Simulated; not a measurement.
# MgSi3N: one candidate of a structure search, part 4 of 4

Aim: relax a trial structure of MgSi3N and see where it ends.

DFT PBE, scalar-relativistic, plane waves, PAW. The steps go on from the part before.

## 8. Relaxation repeated from the relaxed cell

Input file input.yaml:

```yaml
crystal:
  lattice:
    - [4.9255022909, 0.0, 0.0]
    - [0.0, 4.9255022909, 0.0]
    - [0.0, 0.0, 4.9255022909]
  atoms:
    - { symbol: Mg, position: [0.5, 0.5, 0.5] }
    - { symbol: Si, position: [0.0, 0.5, 0.5] }
    - { symbol: Si, position: [0.5, 0.5, 0.0] }
    - { symbol: Si, position: [0.5, 0.0, 0.5] }
    - { symbol: "N", position: [0.0, 0.0, 0.0], spin: 2.46 }
basis:
  ecutwfc: 420
kpoints:
  mp_grid: { grid: [8, 8, 8] }
hamiltonian:
  xc: pbe
scf:
  occupations: { method: gaussian, width: 0.1 }
output:
  forces: true
  stress: true
  eigenvalues: true
  populations: true
  write_density: true
  write_potential: true
  elf: true
  volumetric_format: npy
magnetization:
  spin_polarized: true
relax:
  adjacent_minimum: "off"
  f_tol: 0.01
  max_steps: 80
  cell: { stress_tol: 0.05 }
```

Launch:

```console
$ dft run input.yaml --threads 1 --pin off --max-ram 2560MiB --backend cpu --events-out ev --progress --plain --runs-dir out
```

Log, cut to the lines that bear on the results:

```text
Warning: RAYON_NUM_THREADS=1 ignored (pool sized by the plan → 1); use --threads N
[...]
Pseudopotentials: kind: paw
Pseudopotential: Mg, paw, valence charge 10, recommended cutoff 420 eV (normal), Mg.paw
Pseudopotential: Si, paw, valence charge 4, recommended cutoff 420 eV (normal), Si.paw
Pseudopotential: N, paw, valence charge 5, recommended cutoff 420 eV (normal), N.paw
Functional definition: PBE
[...]
Crystal: 5 atoms, lattice volume = 119.496 Å³
[...]
    - [0.0, 0.0, 4.9255022909]
  atoms:
    - { symbol: Mg, position: [0.5, 0.5, 0.5] }
    - { symbol: Si, position: [0.0, 0.5, 0.5] }
    - { symbol: Si, position: [0.5, 0.5, 0.0] }
    - { symbol: Si, position: [0.5, 0.0, 0.5] }
    - { symbol: N, position: [0.0, 0.0, 0.0] }
--- Löwdin populations: 5 sites ---
  site symbol       q [e]    m [muB]
     0     Mg      8.5519     0.0048
     1     Si      4.3140    -0.1757
     2     Si      4.3140    -0.1757
     3     Si      4.3140    -0.1757
     4      N      5.2763     2.3590
  spilling = 0.008512 (of n_electrons = 27.000000)
```

Wall time 24 s (1 thread of Intel Xeon at 2.70GHz, shared host); peak memory 0.49 GiB.

Relaxation path:

| step | energy from step 1 (eV/cell) | largest force component (eV/Å) | pressure (GPa) | volume (Å³) |
| --- | --- | --- | --- | --- |
| 1 | 0.0000 | 0.0000 | 0.00 | 119.50 |
| 2 | 0.0000 | 0.0000 | 0.00 | 119.50 |

Step 1 is the start. Step 2 repeats the geometry before it on a plane-wave basis chosen anew for that cell, so its energy need not be comparable with the rows above.

|  | before | after | change |
| --- | --- | --- | --- |
| a (Å) | 4.926 | 4.926 | 0.0 % |
| b (Å) | 4.926 | 4.926 | 0.0 % |
| c (Å) | 4.926 | 4.926 | 0.0 % |
| volume (Å³/atom) | 23.90 | 23.90 | 0.0 % |
| shortest distance (Å) | 2.463 | 2.463 | 0.0 % |
| space group (0.01 Å) | Pm-3m | Pm-3m | same |

The run keeps the 48 symmetry operations of the start, so it could not have lowered the symmetry.

Per atom:

| atom | moment in the atom's sphere (μB) | Löwdin electrons |
| --- | --- | --- |
| Mg1 | 0.01 | 8.55 |
| Si2 | -0.05 | 4.31 |
| Si3 | -0.05 | 4.31 |
| Si4 | -0.05 | 4.31 |
| N5 | 2.24 | 5.28 |

The Löwdin counts miss 0.23 of the 27 electrons, which the atomic orbitals do not span, so they are no charges.

Density in a lattice plane of the grid's cell (edges 4.93 and 4.93 Å, at 0.500 of the third edge), which holds Mg and Si.

Ten even steps from '0' (0.02 e/Å³) to '9' (25.47 e/Å³):
```
000000000000000000000000
000000000000000000000000
000000000000000000000000
000000000000000000000000
000000000000000000000000
000000000000000000000000
000000000000000000000000
000000000001110000000000
000000000025652000000000
000000000037973000000000
000000000025652000000000
000000000001110000000000
000000000000000000000000
000000000000000000000000
000000000000000000000000
000000000000000000000000
000000000000000000000000
000000000000000000000000
000000000000000000000000
000000000000000000000000
```
Columns run along the first of these edges and rows up along the second, over one cell in 24 and 20 even steps from the bottom left corner. Atoms in the plane (fractional): Mg at (0.50, 0.50), Si at (0.00, 0.50), Si at (0.50, 0.00).

ELF in the same plane.

Ten even steps from '0' (0.04) to '9' (0.90):
```
000124688766666788642100
000124688887778888642100
111123578999999987532111
443333467999999976433334
666654445777777754445666
888876543322222334567888
788998641001110014689988
668999730023432003799986
667899730243334203799876
866899730243234203799866
667899730243334203799876
668999730023432003799986
788998641001110014689988
888876543322222334567888
666654445777777754445666
443333467999999976433334
111123578999999987532111
000124688887778888642100
000124688766666788642100
000124688667876688642100
```
Columns run along the first of these edges and rows up along the second, over one cell in 24 and 20 even steps from the bottom left corner. Atoms in the plane (fractional): Mg at (0.50, 0.50), Si at (0.00, 0.50), Si at (0.50, 0.00).

Both are smooth fields of the valence electrons: close to the nuclei they are not physical.

Spin density (up less down) in a lattice plane of the grid's cell (edges 4.93 and 4.93 Å, at 0.500 of the third edge), which holds Mg and Si.

Ten even steps from ' ' (-0.02 e/Å³) to '@' (0.01 e/Å³):
```
++++++++==--::..  ..--++**++--..  ..::--==++++++
++++++======--::::--++######++--::::--======++++
==================++##%%@@%%##++================
----==========++++**%%@@@@@@%%**++++==========--
::::----==++++++**##%%%%@@%%%%##**++++++==----::
    ::--==++******####%%%%%%####******++==--::  
    ::--++******##################******++--::  
::::--++##########******##******##########++--::
==++**##@@@@%%%%##################%%%%@@@@##**++
++++##%%@@@@@@%%########%%########%%@@@@@@%%##++
==++**##@@@@%%%%##################%%%%@@@@##**++
::::--++##########******##******##########++--::
    ::--++******##################******++--::  
    ::--==++******####%%%%%%####******++==--::  
::::----==++++++**##%%%%@@%%%%##**++++++==----::
----==========++++**%%@@@@@@%%**++++==========--
==================++##%%@@%%##++================
++++++======--::::--++######++--::::--======++++
++++++++==--::..  ..--++**++--..  ..::--==++++++
++++++++==--::    ..--++++++--..    ::--==++++++
```
Columns run along the first of these edges and rows up along the second, over one cell in 24 and 20 even steps from the bottom left corner. Atoms in the plane (fractional): Mg at (0.50, 0.50), Si at (0.00, 0.50), Si at (0.50, 0.00).

Maxima of ELF outside the ion cores: 0.90 on the Si–Mg line, 0.8 Å from Si; 0.87 in the shell around N, 0.7 Å from N.

## 9. Results

This closing draws on all 4 parts. Changes of volume or cell count from the first structure of part 1.

| quantity | value |
| --- | --- |
| symmetry at the end (tolerance 0.05 Å) | space group Pm-3m (No. 221) |
| conventional cell | a = 4.926 Å, b = 4.926 Å, c = 4.926 Å, α = 90.00°, β = 90.00°, γ = 90.00° |
| volume | 23.90 Å³/atom |
| energy over the elements (uncorrected; H, N, O, F and Cl as molecules) | +2.18 eV/atom |
| gap on the mesh | none (metal) |
| total moment | 1.83 μB/cell |

What this shows: The symmetry goes from space group Pmmm (No. 47) to space group Pm-3m (No. 221), and the volume per atom grows by 82.0 % from the first guess. With a positive formation energy it can't be a ground state. No finished test with a distortion of lower symmetry is shown, so the end may be a saddle point. Other magnetic orders were not searched.
